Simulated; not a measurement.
**TaGe3: from a guess to a relaxed structure**

Where does this trial cell of TaGe3 go when cell and atoms are let free?

Method: DFT PBE, scalar-relativistic, plane waves, PAW.

1 further run of the same task is left out (it didn't finish).

## 1. The starting structure

The structure is cubic, space group Im-3m (No. 229). Conventional cell: a = 5.588 Å, b = 5.588 Å, c = 5.588 Å, α = 90.00°, β = 90.00°, γ = 90.00°. Ta (site symmetry m-3m) is surrounded by 6 Ge at 2.79 Å. Ge (site symmetry 4/mmm) is surrounded by 2 Ta at 2.79 Å and 4 Ge at 2.79 Å.

Structure file:

```
CELL_PARAMETERS angstrom
-2.79398 2.79398 2.79398
2.79398 -2.79398 2.79398
2.79398 2.79398 -2.79398
ATOMIC_POSITIONS crystal
Ta 0.00000 0.00000 0.00000
Ge 0.00000 0.50000 0.50000
Ge 0.50000 0.00000 0.50000
Ge 0.50000 0.50000 0.00000
```

Recipe of the guess: random cell by space group and Wyckoff sites (Im-3m, No. 229). Its size is a rough estimate.

## 2. The guess as it stands, on a coarse mesh

Contents of input.yaml:

```yaml
crystal:
  lattice:
    - [-2.79397894, 2.79397894, 2.79397894]
    - [2.79397894, -2.79397894, 2.79397894]
    - [2.79397894, 2.79397894, -2.79397894]
  atoms:
    - { symbol: Ta, position: [0.0, 0.0, 0.0] }
    - { symbol: Ge, position: [0.0, 0.5, 0.5] }
    - { symbol: Ge, position: [0.5, 0.0, 0.5] }
    - { symbol: Ge, position: [0.5, 0.5, 0.0] }
basis:
  ecutwfc: 420
kpoints:
  mp_grid: { grid: [4, 4, 4] }
hamiltonian:
  xc: pbe
scf:
  occupations: { method: gaussian, width: 0.1 }
  lower_state_search: "off"
output:
  forces: true
  stress: true
  eigenvalues: true
```

Started as:

```
dft run input.yaml --threads 1 --pin off --max-ram 2560MiB --backend cpu --events-out ev --progress --plain --runs-dir out
```

The program printed, shortened:

```text
[...]
SCF converged after 7 iterations
Free energy (F): -22815.080984 eV
[...]
E sigma→0 (E₀):  -22815.068236 eV
Entropy (-TS):   -0.025495 eV (-6.374 meV/atom)
Fermi energy:    10.643038 eV
[...]
--- Forces (eV/Å), atoms counted from 1 ---
  atom   1  Ta    -0.00000000     0.00000000    -0.00000000
  atom   2  Ge    -0.00000000    -0.00000000    -0.00000000
  atom   3  Ge     0.00000000    -0.00000000     0.00000000
  atom   4  Ge     0.00000000    -0.00000000    -0.00000000
[...]
--- Stress (GPa, compression-positive) ---
       -7.413482       0.000000      -0.000000
        0.000000      -7.413482      -0.000000
       -0.000000       0.000000      -7.413482
  P = ⅓ Tr σ = -7.4135 GPa (-74.135 kbar)
--- Band table (eV; the first three rows and the last of 8) ---
[...]
```

It took 0.98 s on 1 thread of Intel Xeon 6975P-C (Granite Rapids), shared host; peak memory 0.4 GiB.

From the probe: pressure -7.4 GPa, largest force 0.00 eV/Å, gap on this mesh none (metal). A guess like this is first relaxed loosely on the coarse mesh.

## 3. Coarse relaxation

Edit input.yaml of step 2 so:

```diff
@@ -23 +23,6 @@
   eigenvalues: true
+relax:
+  adjacent_minimum: "off"
+  f_tol: 0.04
+  max_steps: 70
+  cell: { stress_tol: 0.4 }
```

Started as:

```
dft run input.yaml --threads 1 --pin off --max-ram 2560MiB --backend cpu --events-out ev --progress --plain --runs-dir out
```

The program printed:

```text
Warning: RAYON_NUM_THREADS=1 ignored (pool sized by the plan → 1); use --threads N
Engine: dft, x86_64-unknown-linux-gnu
Pseudopotentials: kind: paw
Pseudopotential: Ta, paw, valence charge 13, recommended cutoff 420 eV (normal), Ta.paw
Pseudopotential: Ge, paw, valence charge 14, recommended cutoff 420 eV (normal), Ge.paw
Functional definition: PBE
  parameter kappa = 0.804
  parameter beta = 0.06672455060314922
  exchange = pbe_x(kappa = kappa, mu = beta*pi^2/3)
  correlation = pbe_c(beta = beta)
Crystal: 4 atoms, lattice volume = 87.243 Å³
Basis set: ecut = 420 eV, 1721 PW (Γ), exchange–correlation on 72×72×72 points (8 copies of the dense FFT grid, shifted against one another)
Bands: 33, of which v1, the nominal top of the filled ones, is band 28 counted from 1 (27 counted from 0)
Symmetry: 48 space group operations
Space group: Im-3m (ITA 229), of the structure as read, at distance tolerance 4.4e-5 Å
k-points: 8 of 64
Non-local potential: Ta, projectors of the file, l = 0: 3, l = 1: 2, l = 2: 2, l = 3: 1
Non-local potential: Ge, projectors of the file, l = 0: 2, l = 1: 2, l = 2: 3, l = 3: 1
PAW form: soft (Blöchl's): semilocal exchange-correlation on the pseudo side does not see the compensation charge
PAW one-centre angular grid: Ta, 590 points (default); XC on 64 Gauss nodes
PAW one-centre angular grid: Ge, 590 points (default); XC on 64 Gauss nodes
Initial density: superposition of atomic densities (neutral atoms: chi_scale 0, normalization atom), corrected by the library's trained network
Initial wavefunctions: pseudopotential atomic-orbital guess
Functional: x = pbe(κ = 0.804, μ = 0.2195149727645171), c = pbe(β = 0.06672455060314922)
SCF iter   1: F=—  HF=-22815.085648 eV  |F-HF|=—  |Δ(HF+E_count)|=         —  Δρ=6.44e-3  dr2=3.37e-2  ethr=1.77e-3  ⟨swp⟩=5.5  Hψ=1071  notcnv=0
preconditioner: auto → Kerker (q_TF=auto, 2.526 Å⁻¹)  [metal: Δε(μ)=0.079 eV  Ē_g=18.807 eV  σ=0.100 eV  W_gap=0.38  n_scr=18 (ndim 8)  ℏωp=27.3 eV  f_vac=0.000  D(μ)=4.67/eV (n_scr^D=42)]
SCF iter   2: F=—  HF=-22815.082746 eV  |F-HF|=—  |Δ(HF+E_count)|=   2.90e-3  Δρ=3.76e-3  dr2=1.25e-2  ethr=6.12e-5  ⟨swp⟩=1.0  Hψ=328  notcnv=0
preconditioner: auto → Resta (q_TF=auto, 2.526 Å⁻¹)  ε∞=3.1  [insulator: Δε(μ)=0.255 eV  Ē_g=18.869 eV  σ=0.100 eV  W_gap=0.50  n_scr=18 (ndim 8)  ℏωp=27.3 eV  f_vac=0.000  D(μ)=4.86/eV (n_scr^D=42)  ε∞_Penn≈3.1]
SCF iter   3: F=—  HF=-22815.081016 eV  |F-HF|=—  |Δ(HF+E_count)|=   1.73e-3  Δρ=3.83e-4  dr2=5.96e-5  ethr=2.28e-5  ⟨swp⟩=1.9  Hψ=288  notcnv=0
SCF iter   4: F=—  HF=-22815.080987 eV  |F-HF|=—  |Δ(HF+E_count)|=   2.91e-5  Δρ=1.62e-4  dr2=8.65e-6  ethr=1.08e-7  ⟨swp⟩=2.0  Hψ=452  notcnv=0
SCF iter   5: F=—  HF=-22815.080984 eV  |F-HF|=—  |Δ(HF+E_count)|=   2.66e-6  Δρ=6.87e-5  dr2=1.61e-6  ethr=1.57e-8  ⟨swp⟩=2.0  Hψ=421  notcnv=0
SCF iter   6: F=—  HF=-22815.080984 eV  |F-HF|=—  |Δ(HF+E_count)|=   4.90e-7  Δρ=1.57e-5  dr2=1.11e-7  ethr=2.92e-9  ⟨swp⟩=2.0  Hψ=437  notcnv=0
SCF iter   7: F=-22815.080984 eV  HF=-22815.080984 eV  |F-HF|=1.07e-9  |Δ(HF+E_count)|=   2.95e-8  Δρ=2.05e-6  dr2=1.59e-9  ethr=1.82e-10  ⟨swp⟩=5.4  Hψ=852  notcnv=0
SCF 1 converged in 7 iterations: F = -22815.080984 eV  dr2 = 1.59e-9
relax step   1: F+E_penalty+E_count = -22815.08098387 eV  Δ(F+E_penalty+E_count) = +0.000e0 eV  max|allowed force component| = 9.781e-29 eV/Å  Δτ_max = 0.0000 Å  P = -7.413 GPa  Ω = 87.243 Å³  (7 SCF iters, dr2 threshold 1.00e-7 eV, accepted)
Crystal: 4 atoms, lattice volume = 75.095 Å³
Basis set: ecut = 420 eV, 1481 PW (Γ), exchange–correlation on 72×72×72 points (8 copies of the dense FFT grid, shifted against one another)
Initial density: handed on by an earlier stage of this run
Initial wavefunctions: those handed on with the density
iter 1 solved again at ethr=4.55e-4 eV; its pass at ethr=3.10e-3 eV (dr2=2.50e-1 eV) is discarded
SCF iter   1: F=—  HF=-22815.221804 eV  |F-HF|=—  |Δ(HF+E_count)|=         —  Δρ=1.09e-2  dr2=2.45e-1  ethr=4.55e-4  ⟨swp⟩=1.0  Hψ=1206  notcnv=0
preconditioner: auto → Resta (q_TF=auto, 2.590 Å⁻¹)  ε∞=3.4  [insulator: Δε(μ)=0.173 eV  Ē_g=19.134 eV  σ=0.100 eV  W_gap=0.57  n_scr=18 (ndim 8)  ℏωp=29.4 eV  f_vac=0.000  D(μ)=4.64/eV (n_scr^D=42)  ε∞_Penn≈3.4]
SCF iter   2: F=—  HF=-22815.189570 eV  |F-HF|=—  |Δ(HF+E_count)|=   3.22e-2  Δρ=5.14e-3  dr2=5.35e-2  ethr=4.46e-4  ⟨swp⟩=2.0  Hψ=307  notcnv=0
SCF iter   3: F=—  HF=-22815.180791 eV  |F-HF|=—  |Δ(HF+E_count)|=   8.78e-3  Δρ=1.02e-3  dr2=4.16e-4  ethr=9.72e-5  ⟨swp⟩=2.0  Hψ=304  notcnv=0
SCF iter   4: F=—  HF=-22815.180742 eV  |F-HF|=—  |Δ(HF+E_count)|=   4.88e-5  Δρ=4.88e-4  dr2=1.24e-4  ethr=7.57e-7  ⟨swp⟩=2.0  Hψ=421  notcnv=0
SCF iter   5: F=—  HF=-22815.180741 eV  |F-HF|=—  |Δ(HF+E_count)|=   1.71e-6  Δρ=1.48e-4  dr2=1.23e-5  ethr=2.26e-7  ⟨swp⟩=2.9  Hψ=466  notcnv=0
SCF iter   6: F=—  HF=-22815.180743 eV  |F-HF|=—  |Δ(HF+E_count)|=   1.99e-6  Δρ=3.31e-5  dr2=5.08e-7  ethr=2.23e-8  ⟨swp⟩=2.2  Hψ=364  notcnv=0
SCF iter   7: F=-22815.180743 eV  HF=-22815.180743 eV  |F-HF|=3.57e-9  |Δ(HF+E_count)|=   2.68e-7  Δρ=8.02e-6  dr2=4.38e-8  ethr=7.27e-10  ⟨swp⟩=5.0  Hψ=883  notcnv=0
SCF 2 converged in 7 iterations: F = -22815.180743 eV  dr2 = 4.38e-8
relax step   2: F+E_penalty+E_count = -22815.18074290 eV  Δ(F+E_penalty+E_count) = -9.976e-2 eV  max|allowed force component| = 1.598e-29 eV/Å  Δτ_max = 0.0000 Å  P = +6.780 GPa  Ω = 75.095 Å³  energy of the carried Pulay correction = +2.456e-3 eV  (7 SCF iters, dr2 threshold 4.00e-7 eV, accepted)
Crystal: 4 atoms, lattice volume = 80.446 Å³
Basis set: ecut = 420 eV, 1553 PW (Γ), exchange–correlation on 72×72×72 points (8 copies of the dense FFT grid, shifted against one another)
iter 1 solved again at ethr=1.54e-4 eV; its pass at ethr=3.10e-3 eV (dr2=8.46e-2 eV) is discarded
SCF iter   1: F=—  HF=-22815.282917 eV  |F-HF|=—  |Δ(HF+E_count)|=         —  Δρ=6.07e-3  dr2=8.40e-2  ethr=1.54e-4  ⟨swp⟩=1.0  Hψ=1301  notcnv=0
preconditioner: auto → Kerker (q_TF=auto, 2.561 Å⁻¹)  [metal: Δε(μ)=0.070 eV  Ē_g=19.114 eV  σ=0.100 eV  W_gap=0.34  n_scr=18 (ndim 8)  ℏωp=28.4 eV  f_vac=0.000  D(μ)=4.81/eV (n_scr^D=54)]
SCF iter   2: F=—  HF=-22815.270340 eV  |F-HF|=—  |Δ(HF+E_count)|=   1.26e-2  Δρ=1.54e-3  dr2=3.28e-3  ethr=1.53e-4  ⟨swp⟩=2.0  Hψ=304  notcnv=0
preconditioner: auto → Resta (q_TF=auto, 2.561 Å⁻¹)  ε∞=3.2  [insulator: Δε(μ)=0.295 eV  Ē_g=19.109 eV  σ=0.100 eV  W_gap=0.66  n_scr=18 (ndim 8)  ℏωp=28.4 eV  f_vac=0.000  D(μ)=5.37/eV (n_scr^D=54)  ε∞_Penn≈3.2]
SCF iter   3: F=—  HF=-22815.269740 eV  |F-HF|=—  |Δ(HF+E_count)|=   5.99e-4  Δρ=8.43e-4  dr2=4.53e-4  ethr=5.96e-6  ⟨swp⟩=2.4  Hψ=386  notcnv=0
SCF iter   4: F=—  HF=-22815.269753 eV  |F-HF|=—  |Δ(HF+E_count)|=   1.29e-5  Δρ=2.89e-4  dr2=6.62e-5  ethr=8.24e-7  ⟨swp⟩=2.1  Hψ=433  notcnv=0
SCF iter   5: F=—  HF=-22815.269721 eV  |F-HF|=—  |Δ(HF+E_count)|=   3.25e-5  Δρ=5.92e-5  dr2=2.94e-6  ethr=1.20e-7  ⟨swp⟩=2.0  Hψ=451  notcnv=0
SCF iter   6: F=-22815.269721 eV  HF=-22815.269721 eV  |F-HF|=1.56e-9  |Δ(HF+E_count)|=   6.64e-7  Δρ=1.31e-5  dr2=1.51e-7  ethr=7.27e-10  ⟨swp⟩=6.0  Hψ=983  notcnv=0
SCF 3 converged in 6 iterations: F = -22815.269721 eV  dr2 = 1.51e-7
relax step   3: F+E_penalty+E_count = -22815.26972128 eV  Δ(F+E_penalty+E_count) = -8.898e-2 eV  max|allowed force component| = 1.561e-29 eV/Å  Δτ_max = 0.0000 Å  P = -0.919 GPa  Ω = 80.446 Å³  energy of the carried Pulay correction = +1.330e-3 eV  (6 SCF iters, dr2 threshold 4.00e-7 eV, accepted)
Crystal: 4 atoms, lattice volume = 79.767 Å³
iter 1 solved again at ethr=1.82e-6 eV; its pass at ethr=3.10e-3 eV (dr2=1.00e-3 eV) is discarded
SCF iter   1: F=—  HF=-22815.272174 eV  |F-HF|=—  |Δ(HF+E_count)|=         —  Δρ=6.92e-4  dr2=1.08e-3  ethr=1.82e-6  ⟨swp⟩=2.0  Hψ=1168  notcnv=0
preconditioner: auto → Resta (q_TF=auto, 2.564 Å⁻¹)  ε∞=3.2  [insulator: Δε(μ)=0.299 eV  Ē_g=19.106 eV  σ=0.100 eV  W_gap=0.72  n_scr=18 (ndim 8)  ℏωp=28.5 eV  f_vac=0.000  D(μ)=5.44/eV (n_scr^D=54)  ε∞_Penn≈3.2]
SCF iter   2: F=—  HF=-22815.272044 eV  |F-HF|=—  |Δ(HF+E_count)|=   1.30e-4  Δρ=2.97e-4  dr2=1.97e-4  ethr=1.82e-6  ⟨swp⟩=1.8  Hψ=278  notcnv=0
SCF iter   3: F=—  HF=-22815.272012 eV  |F-HF|=—  |Δ(HF+E_count)|=   3.27e-5  Δρ=6.89e-5  dr2=2.30e-6  ethr=3.59e-7  ⟨swp⟩=2.0  Hψ=291  notcnv=0
SCF iter   4: F=—  HF=-22815.272011 eV  |F-HF|=—  |Δ(HF+E_count)|=   1.07e-7  Δρ=3.13e-5  dr2=5.07e-7  ethr=4.19e-9  ⟨swp⟩=2.0  Hψ=454  notcnv=0
iter 5 did not close the SCF: its close was put off for the readings that it lacked (scf_convergence_deferred on its scf_iter line)
SCF iter   5: F=-22815.272011 eV  HF=-22815.272011 eV  |F-HF|=3.50e-8  |Δ(HF+E_count)|=   5.55e-8  Δρ=7.86e-6  dr2=5.69e-8  ethr=9.23e-10  ⟨swp⟩=2.0  Hψ=407  notcnv=0
SCF iter   6: F=-22815.272011 eV  HF=-22815.272011 eV  |F-HF|=1.06e-10  |Δ(HF+E_count)|=   4.08e-9  Δρ=1.04e-6  dr2=8.08e-10  ethr=1.03e-10  ⟨swp⟩=1.8  Hψ=834  notcnv=0
SCF 4 converged in 6 iterations: F = -22815.272011 eV  dr2 = 8.08e-10
relax step   4: F+E_penalty+E_count = -22815.27201140 eV  Δ(F+E_penalty+E_count) = -2.290e-3 eV  max|allowed force component| = 8.586e-29 eV/Å  Δτ_max = 0.0000 Å  P = -0.091 GPa  Ω = 79.767 Å³  energy of the carried Pulay correction = +1.469e-3 eV  (6 SCF iters, dr2 threshold 4.00e-7 eV, accepted)
Basis set: ecut = 420 eV, 1553 PW (Γ), exchange–correlation on 64×64×64 points (8 copies of the dense FFT grid, shifted against one another)
Initial wavefunctions: pseudopotential atomic-orbital guess (no wavefunctions were taken with the density)
iter 1 solved again at ethr=4.34e-9 eV; its pass at ethr=3.10e-3 eV (dr2=2.39e-6 eV) is discarded
SCF iter   1: F=—  HF=-22815.270689 eV  |F-HF|=—  |Δ(HF+E_count)|=         —  Δρ=6.75e-5  dr2=5.62e-7  ethr=4.34e-9  ⟨swp⟩=3.6  Hψ=1860  notcnv=0
preconditioner: auto → Resta (q_TF=auto, 2.564 Å⁻¹)  ε∞=3.2  [insulator: Δε(μ)=0.301 eV  Ē_g=19.118 eV  σ=0.100 eV  W_gap=0.70  n_scr=18 (ndim 8)  ℏωp=28.5 eV  f_vac=0.000  D(μ)=5.43/eV (n_scr^D=54)  ε∞_Penn≈3.2]
SCF iter   2: F=—  HF=-22815.270705 eV  |F-HF|=—  |Δ(HF+E_count)|=   1.60e-5  Δρ=5.14e-5  dr2=7.61e-7  ethr=1.02e-9  ⟨swp⟩=2.0  Hψ=454  notcnv=0
SCF iter   3: F=—  HF=-22815.270705 eV  |F-HF|=—  |Δ(HF+E_count)|=   2.89e-7  Δρ=1.76e-5  dr2=8.48e-8  ethr=1.02e-9  ⟨swp⟩=3.0  Hψ=479  notcnv=0
SCF iter   4: F=—  HF=-22815.270705 eV  |F-HF|=—  |Δ(HF+E_count)|=   8.69e-9  Δρ=1.97e-6  dr2=3.11e-9  ethr=1.54e-10  ⟨swp⟩=2.0  Hψ=453  notcnv=0
iter 5 did not close the SCF: its close was put off for the readings that it lacked (scf_convergence_deferred on its scf_iter line)
SCF iter   5: F=-22815.270705 eV  HF=-22815.270705 eV  |F-HF|=0.00e0  |Δ(HF+E_count)|=   1.12e-9  Δρ=2.39e-7  dr2=3.48e-11  ethr=5.65e-12  ⟨swp⟩=2.0  Hψ=438  notcnv=0
SCF iter   6: F=-22815.270705 eV  HF=-22815.270705 eV  |F-HF|=0.00e0  |Δ(HF+E_count)|=  7.28e-12  Δρ=3.86e-8  dr2=7.42e-13  ethr=1.00e-12  ⟨swp⟩=2.0  Hψ=620  notcnv=0
SCF 5 converged in 6 iterations: F = -22815.270705 eV  dr2 = 7.42e-13
relax step   5: F+E_penalty+E_count = -22815.27070499 eV  Δ(F+E_penalty+E_count) = +1.306e-3 eV  max|allowed force component| = 8.703e-29 eV/Å  Δτ_max = 0.0000 Å  P = -0.095 GPa  Ω = 79.767 Å³  stress off target by 9.50e-2 GPa  SCF on the basis re-selected at this cell (its energy is not comparable with the rows above)  (6 SCF iters)
basis re-selected at this cell: Δ(F+E_penalty+E_count) = +1.306e-3 eV, ΔP = -0.004 GPa vs the last step (what re-selecting the basis moved, of the pressure what is left beyond the Pulay correction that the steps carried, after the strain that the cell walked since its last selection, with what the two solves' SCF thresholds leave and, on support functions, any second-order correction that the steps lacked; it is no measure of the basis error at this ecutwfc). The dense FFT grid was sized anew with the basis: this SCF ran on 32×32×32 points, the steps before it on 36×36×36, so part of this shift can come from that change (see relax.cell in the input reference). This SCF's stress stands 9.50e-2 GPa from its target on what of the cell is left free (relax.cell.stress_tol is 4.00e-1 GPa) and its largest allowed force component is 8.70e-29 eV/Å (relax.f_tol is 4.00e-2 eV/Å): within both
SCF converged after 6 iterations
Free energy (F): -22815.270705 eV
Harris-Foulkes:  -22815.270705 eV  (|F-HF|=0.00e0)
Internal energy: -22815.243579 eV  (E = F + TS)
E sigma→0 (E₀):  -22815.257142 eV
Entropy (-TS):   -0.027126 eV (-6.782 meV/atom)
Fermi energy:    12.020015 eV
--- Per-component energies (eV) ---
  E_band       = -503.477670
  E_kinetic    = 695.325731
  E_local      = -7335.415302  (includes V_loc(G=0)·N_el)
  E_nonlocal   = 1263.786572
  E_hartree    = 3154.411837
  E_xc         = -443.934609
  E_vxc        = -396.068572  (∫ρ·V_xc dr)
  E_paw        = -14449.590957  (= ΣΔE_a)
  E_vpaw       = -1039.930748  (= ΣTr[D̂ρ^β])
  E_aug_tail   = 0.001013  (compensation charges beyond the density's cutoff)
  E_ewald      = -5699.827864
  E_smearing   = -0.027126  (= −TS)
  E_closure    = 0.000000  (closes the sum)
  Σ components = -22815.270705   (vs F -22815.270705, Δ=0.00e0)
--- Forces (eV/Å), atoms counted from 1 ---
  atom   1  Ta    -0.00000000     0.00000000     0.00000000
  atom   2  Ge     0.00000000    -0.00000000     0.00000000
  atom   3  Ge     0.00000000     0.00000000     0.00000000
  atom   4  Ge     0.00000000     0.00000000     0.00000000
  max |Σ_I F_I| component: 2.09e-28 eV/Å
--- Stress (GPa, compression-positive) ---
       -0.094969      -0.000000       0.000000
       -0.000000      -0.094969      -0.000000
       -0.000000      -0.000000      -0.094969
  P = ⅓ Tr σ = -0.0950 GPa (-0.950 kbar)
--- Band table (eV; the first three rows and the last of 8) ---
  k-point 0: bands = ["-56.7826", "-23.2416", "-23.2416", "-23.2416", "-12.7235", "-12.7235", "-12.6192", "-12.6192", "-12.6192", "-12.4978", "-12.4618", "-12.4525", "-12.4525", "-12.4525", "-12.4499", "-12.4499", "-12.4499", "-12.4044", "-12.4044", "-0.2969", "5.9606", "5.9606", "9.1655", "9.1655", "9.1655", "10.9454", "10.9454", "10.9454", "11.7213", "11.7213", "11.7213", "13.9094", "13.9094"]
  k-point 1: bands = ["-56.7825", "-23.2455", "-23.2434", "-23.2425", "-12.7157", "-12.6877", "-12.6141", "-12.6125", "-12.6087", "-12.4966", "-12.4840", "-12.4584", "-12.4567", "-12.4561", "-12.4530", "-12.4511", "-12.4504", "-12.4180", "-12.4024", "0.3228", "4.3828", "5.6860", "8.2332", "8.9355", "10.1874", "10.2719", "10.5552", "10.6782", "12.1905", "12.4950", "12.9462", "14.0957", "15.9933"]
  k-point 2: bands = ["-56.7825", "-23.2494", "-23.2452", "-23.2433", "-12.7078", "-12.6227", "-12.6088", "-12.6054", "-12.5974", "-12.5620", "-12.4653", "-12.4624", "-12.4609", "-12.4562", "-12.4518", "-12.4513", "-12.4500", "-12.4499", "-12.3991", "1.7621", "2.3709", "5.5356", "7.7194", "7.8442", "9.3073", "10.5719", "11.2403", "12.4276", "13.2815", "13.5582", "13.7082", "13.7540", "13.9554"]
  k-point 7: bands = ["-56.7825", "-23.2447", "-23.2447", "-23.2447", "-12.7672", "-12.6148", "-12.6148", "-12.6148", "-12.6033", "-12.6033", "-12.4578", "-12.4578", "-12.4578", "-12.4457", "-12.4457", "-12.4457", "-12.4191", "-12.4191", "-12.4094", "2.3523", "2.3523", "6.2290", "6.9994", "6.9994", "6.9994", "12.2357", "12.2357", "12.2357", "13.6373", "13.6373", "13.6373", "13.8319", "13.8319"]
--- Relaxed structure (4 steps of the walk, 4 accepted, 1 SCFs on fresh bases) ---
  F+E_penalty+E_count = -22815.27070499 eV   max|allowed force component| = 8.703e-29 eV/Å   (the final SCF, on the basis selected at the relaxed cell)
  cell:  # Å, volume = 79.7673 Å³
    - [-2.711783355952464, 2.711783355952464, 2.711783355952464]
    - [2.711783355952464, -2.711783355952464, 2.711783355952464]
    - [2.711783355952464, 2.711783355952464, -2.711783355952464]
  atoms:
    - { symbol: Ta, position: [1.0224830413984036e-33, -3.745274960628791e-33, -2.424089008260081e-33] }
    - { symbol: Ge, position: [-7.062551847321238e-34, 0.49999999999999994, 0.49999999999999994] }
    - { symbol: Ge, position: [0.49999999999999994, 2.3197963817477312e-33, 0.49999999999999994] }
    - { symbol: Ge, position: [0.49999999999999994, 0.49999999999999994, 9.186473585209107e-34] }
```

Wall time 4.7 s (1 thread of Intel Xeon 6975P-C (Granite Rapids), shared host); peak memory 0.43 GiB.

The steps of the relaxation:

| step | energy from step 1 (eV/cell) | largest force component (eV/Å) | pressure (GPa) | volume (Å³) |
| --- | --- | --- | --- | --- |
| 1 | 0.0000 | 0.0000 | -7.41 | 87.24 |
| 2 | -0.0998 | 0.0000 | 6.78 | 75.10 |
| 3 | -0.1887 | 0.0000 | -0.92 | 80.45 |
| 4 | -0.1910 | 0.0000 | -0.09 | 79.77 |
| 5 | -0.1897 | 0.0000 | -0.09 | 79.77 |

Step 1 is the start. Step 5 repeats the geometry before it on a plane-wave basis chosen anew for that cell, so its energy need not be comparable with the rows above.

Lengths and angles in the start's conventional setting:

|  | before | after | change |
| --- | --- | --- | --- |
| a (Å) | 5.588 | 5.424 | -2.9 % |
| b (Å) | 5.588 | 5.424 | -2.9 % |
| c (Å) | 5.588 | 5.424 | -2.9 % |
| volume (Å³/atom) | 21.81 | 19.94 | -8.6 % |
| shortest distance (Å) | 2.794 | 2.712 | -2.9 % |
| space group (0.01 Å) | Im-3m | Im-3m | same |

Forces and stress were held to the start's 48 operations: a distortion of lower symmetry was not tested.

[end of part 1 of 2]
